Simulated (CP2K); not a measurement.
# CH2AlFO (SMILES O=[CH][AlH][F]): PM6

Aim: the vertical ionisation energy of CH2AlFO at PM6, from 2 runs. 

Program for the calculation: CP2K 2026.2.

1 further run of the same task is left out (set aside as unsound or not needed).

**1. Starting point**

CH2AlFO: 6 atoms, total charge 0, spin state singlet. As SMILES, `O=[CH][AlH][F]`. Geometry: a GFN2-xTB relaxation, a rough one for these elements and not checked as a minimum. This is one conformer, not always the lowest.

Bond lengths: O1–C2 1.225 Å, C2–Al3 2.002 Å, Al3–F4 1.650 Å, C2–H5 1.107 Å, Al3–H6 1.508 Å. Angles: O1–C2–Al3 89.7°, C2–Al3–F4 129.1°, O1–C2–H5 117.8°, Al3–C2–H5 152.4°, C2–Al3–H6 110.1°, F4–Al3–H6 120.8°.

**2. Energy and forces at PM6**

File qs.inp:

```
&GLOBAL
  PROJECT_NAME qs
  RUN_TYPE ENERGY_FORCE
  PRINT_LEVEL MEDIUM
&END

&FORCE_EVAL
  METHOD QS
  &DFT
    &QS
      METHOD PM6
      EPS_DEFAULT 1.0E-10
      &SE
        &COULOMB
          CUTOFF [angstrom] 50
          RC_RANGE [angstrom] 0
        &END
        &EXCHANGE
          CUTOFF [angstrom] 50
          RC_RANGE [angstrom] 0
        &END
      &END
    &END
    &POISSON
      PERIODIC NONE
      POISSON_SOLVER ANALYTIC
    &END
    &SCF
      SCF_GUESS ATOMIC
      EPS_SCF 1.0E-07
      MAX_SCF 100
      ADDED_MOS 4
      &DIAGONALIZATION
        ALGORITHM STANDARD
      &END
      &MIXING
        METHOD DIRECT_P_MIXING
        ALPHA 0.4
      &END
    &END
    &PRINT
      &MOMENTS
        PERIODIC F
        REFERENCE COM
        MAX_MOMENT 1
      &END
      &MO ON
        ENERGIES T
        OCCUPATION_NUMBERS T
        NDIGITS 6
        &EACH
          QS_SCF 0
        &END
        ADD_LAST NUMERIC
      &END
      &HIRSHFELD OFF
      &END
    &END
  &END
  &SUBSYS
    &CELL
      ABC 12.6 15.9 15.8
      PERIODIC NONE
    &END
    &COORD
      O     -0.111930     1.534050     0.033560
      C     -0.167090     0.688860    -0.850780
      Al     0.123490    -0.746110     0.515220
      F      0.237740    -2.378190     0.302150
      H     -0.329370     1.036620    -1.888830
      H      0.247170    -0.135230     1.888680
    &END
    &TOPOLOGY
      &CENTER_COORDINATES
      &END
    &END
  &END
  &PRINT
    &FORCES ON
    &END
  &END
&END
```

The run is started by

```console
OMP_NUM_THREADS=1 cp2k.psmp -i qs.inp > qs.out 2>&1
```

What it wrote, shortened:

```text
CP2K| version string:                                       CP2K version 2026.2
[...]
 GLOBAL| Method name                                                        CP2K
[...]
 GLOBAL| Run type                                                   ENERGY_FORCE
[...]
                             - Atoms:                                          6
[...]
                             - Spherical basis functions:                     23
[...]
 Number of electrons:                                                         22
[...]
     1 P_Mix/Diag. 0.40E+00    0.0     0.72361299       -31.0436634243 -3.10E+01
[...]
    20 DIIS/Diag.  0.88E-07    0.0     0.00000006       -35.3937826732 -1.85E-13
  *** SCF run converged in    20 steps ***
  Core-core repulsion energy [eV]:                           1005.88311648583158
  Core Hamiltonian energy [eV]:                             -1625.75156837312170
  Two-electron integral energy [eV]:                         -686.49070913467415
  Electronic energy [eV]:                                   -1968.99692294045872
  Total energy [eV]:                                         -963.11380645462702
  Atomic reference energy [eV]:                               959.82040966331306
  Heat of formation [kcal/mol]:                               -75.94754025282751
[...]
 SE_DIPOLE| Moment [Debye]          0.14095167       0.27712438       1.00395233
 SE_DIPOLE| Derivative [a.u.]       0.00000000       0.00000000       0.00000000
 ENERGY| Total FORCE_EVAL ( QS ) energy [hartree]            -35.393782673150390
 FORCES| Atomic forces [hartree/bohr]
 FORCES|   Atom     x               y               z               |f|
 FORCES|      1 -1.63551167E-03  1.84319998E-02 -2.07034198E-03   1.86198773E-02
 FORCES|      2  2.00284592E-03 -1.56543040E-04  1.35691687E-02   1.37170783E-02
 FORCES|      3 -3.30676422E-03 -1.48469487E-02 -3.51102823E-02   3.82635401E-02
 FORCES|      4 -1.30562640E-03  9.48079787E-03 -3.89115146E-03   1.03310817E-02
 FORCES|      5  1.92086650E-03 -1.89530964E-02  4.50467637E-03   1.95755383E-02
 FORCES|      6  2.32418988E-03  6.04379044E-03  2.29979307E-02   2.38921342E-02
 FORCES| Sum     2.77555756E-17  6.97358837E-16  1.94289029E-16
 FORCES| Total atomic force                                       7.24450100E-16
[...]
```

It took 0.48 s on 1 thread of Arm Neoverse N1, shared host; peak memory 0.14 GiB.

**3. The doublet cation at the same level**

File molecule.inp:

```
&GLOBAL
 PROJECT_NAME molecule
 RUN_TYPE ENERGY_FORCE
 PRINT_LEVEL MEDIUM
&END GLOBAL

&FORCE_EVAL
 METHOD QUICKSTEP
 &DFT
  CHARGE 1
  MULTIPLICITY 2
  UNRESTRICTED_KOHN_SHAM T
  # Quickstep
  &QS
   METHOD PM6
   EPS_DEFAULT 1.0E-10
   &SE
    &COULOMB
     CUTOFF [angstrom] 50
     RC_RANGE [angstrom] 0
    &END COULOMB
    &EXCHANGE
     CUTOFF [angstrom] 50
     RC_RANGE [angstrom] 0
    &END EXCHANGE
   &END SE
  &END QS
  # cluster boundary conditions
  &POISSON
   PERIODIC NONE
   POISSON_SOLVER ANALYTIC
  &END POISSON
  &SCF
   SCF_GUESS ATOMIC
   EPS_SCF 1.0E-07
   MAX_SCF 100
   ADDED_MOS 4
   &DIAGONALIZATION
    ALGORITHM STANDARD
   &END DIAGONALIZATION
   &MIXING
    METHOD DIRECT_P_MIXING
    ALPHA 0.4
   &END MIXING
  &END SCF
  &PRINT
   &MOMENTS
    PERIODIC F
    REFERENCE COM
    MAX_MOMENT 1
   &END MOMENTS
   &MO ON
    ENERGIES T
    OCCUPATION_NUMBERS T
    NDIGITS 6
    &EACH
     QS_SCF 0
    &END EACH
    ADD_LAST NUMERIC
   &END MO
   &HIRSHFELD OFF
   &END HIRSHFELD
  &END PRINT
 &END DFT
 # atoms, cell and kinds
 &SUBSYS
  # vacuum box
  &CELL
   ABC 12.6 15.9 15.8
   PERIODIC NONE
  &END CELL
  &COORD
   O     -0.111930     1.534050     0.033560
   C     -0.167090     0.688860    -0.850780
   Al     0.123490    -0.746110     0.515220
   F      0.237740    -2.378190     0.302150
   H     -0.329370     1.036620    -1.888830
   H      0.247170    -0.135230     1.888680
  &END COORD
  &TOPOLOGY
   &CENTER_COORDINATES
   &END CENTER_COORDINATES
  &END TOPOLOGY
 &END SUBSYS
 # extra output
 &PRINT
  &FORCES ON
  &END FORCES
 &END PRINT
&END FORCE_EVAL
```

The run is started by

```console
OMP_NUM_THREADS=1 cp2k.psmp -i molecule.inp -o molecule.out
```

What it wrote, shortened:

```text
CP2K| version string:                                       CP2K version 2026.2
[...]
 GLOBAL| Method name                                                        CP2K
[...]
 GLOBAL| Run type                                                   ENERGY_FORCE
[...]
                             - Atoms:                                          6
[...]
                             - Spherical basis functions:                     23
[...]
 Number of electrons:                                                         11
[...]
     1 P_Mix/Diag. 0.40E+00    0.0     0.42215059       -31.4710840045 -3.15E+01
[...]
    31 DIIS/Diag.  0.15E-06    0.0     0.00000009       -35.0756136553 -9.95E-14
  *** SCF run converged in    31 steps ***
  Core-core repulsion energy [eV]:                           1005.88311648583158
  Core Hamiltonian energy [eV]:                             -1571.54763399693979
  Two-electron integral energy [eV]:                         -777.58293933676907
  Electronic energy [eV]:                                   -1960.33910366532427
  Total energy [eV]:                                         -954.45598717949258
  Atomic reference energy [eV]:                               959.82040966331306
  Heat of formation [kcal/mol]:                               123.70653107990228
[...]
 SE_DIPOLE| Moment [Debye]          0.75949518      -5.22578006       2.40194562
 SE_DIPOLE| Derivative [a.u.]       0.00000000       0.00000000       0.00000000
 ENERGY| Total FORCE_EVAL ( QS ) energy [hartree]            -35.075613655331580
 FORCES| Atomic forces [hartree/bohr]
 FORCES|   Atom     x               y               z               |f|
 FORCES|      1 -1.14502895E-03 -2.37006930E-02 -2.13544745E-02   3.19225237E-02
 FORCES|      2 -4.79228788E-03  7.43730938E-02  4.15834771E-03   7.46432513E-02
 FORCES|      3  8.88118221E-03 -8.14570069E-02  1.59464381E-02   8.34769924E-02
 FORCES|      4 -4.53067181E-03  3.87897231E-02 -9.01476150E-03   4.00803634E-02
 FORCES|      5  5.78062079E-04 -2.10628745E-02 -6.93864729E-03   2.21838604E-02
 FORCES|      6  1.00874436E-03  1.30577574E-02  1.72030974E-02   2.16210350E-02
 FORCES| Sum    -4.16333634E-17 -3.81639165E-16 -1.94289029E-16
 FORCES| Total atomic force                                       4.30267377E-16
[...]
```

Wall time 0.55 s (1 thread of Arm Neoverse N1, shared host); peak memory 0.14 GiB.

**4. What came out**

At PM6:

| quantity | value |
| --- | --- |
| singlet CH2AlFO: total energy | -35.39378 Eh |
| singlet CH2AlFO: dipole moment | 1.05 D |
| singlet CH2AlFO: HOMO energy | -9.11 eV |
| singlet CH2AlFO: LUMO energy | -0.01 eV |
| singlet CH2AlFO: HOMO–LUMO gap | 9.10 eV |
| singlet CH2AlFO: heat of formation at this unrelaxed shape | -75.9 kcal/mol |
| singlet CH2AlFO: largest force on an atom | 1.968 eV/Å |
| doublet cation: total energy | -35.07561 Eh |
| doublet cation: HOMO energy (highest over α and β) | -17.76 eV |
| doublet cation: LUMO energy (lowest over α and β) | -8.25 eV |
| doublet cation: heat of formation at this unrelaxed shape | 123.7 kcal/mol |
| doublet cation: largest force on an atom | 4.293 eV/Å |
| vertical ionisation energy (to the doublet cation) | 8.658 eV |

In words: Removing an electron at fixed nuclei costs 8.66 eV (835 kJ/mol). The largest force (singlet CH2AlFO) is 1.97 eV/Å: the shape isn't a stationary point for this species at this level.
